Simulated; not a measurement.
Runs of the program on RuS. It takes space group P-6m2 (No. 187, hexagonal). Conventional cell: a = 3.369 Å, b = 3.369 Å, c = 3.288 Å, α = 90.00°, β = 90.00°, γ = 120.00°. Around Ru (site symmetry -6m2) lie 6 S at 2.55 Å. S (site symmetry -6m2) is surrounded by 6 Ru at 2.55 Å. The cell comes from a database or a generator and needn't be the stable form of this composition.

```tsv
task	spin	cell	points for each segment of the path	gap on the mesh (eV)	pressure (GPa)	relaxed volume (Å³/atom)
relaxation of cell and atoms	off	relaxed	-	none	0.0	13.26
band structure	SOC, no magnetisation	as given	14	none	(a)	-
band structure	off	as given	14	none	-23.6	-
relaxation of cell and atoms	SOC, no magnetisation	relaxed	-	none	0.0	13.27
```

Alike in all rows: level LDA; potentials or basis built-in PAW; k mesh 7 × 7 × 6; cutoff (eV) 420; smearing fermi-dirac 0.05 eV.

Question: Fill in the values left out.

Answer: (a) -23.3.

Caveats: the PAW data sets come from PBE, with cores solved anew for the run's functional, which leaves a small shift of forces and pressure; the volume moved by over 15 % (some runs); the plane-wave basis is chosen anew once the cell has moved, so the energies of steps on either side of that aren't comparable (some runs).

A k mesh can miss the band edges, and rows without SOC leave out spin-orbit coupling on Ru.

A gap of «none» marks a metal or a gap under the smearing width.

Wall-clock times with 2 atoms in the input: LDA band structure, 3.3 s; LDA band structure with spin-orbit coupling, 9.4 s; LDA cell relaxation, 10 s; LDA cell relaxation with spin-orbit coupling, 34 s. They ran on 2 threads of Arm Neoverse V1. The times give a sense of scale, and aren't a controlled comparison. The hosts were shared with other jobs. The program was a development build.
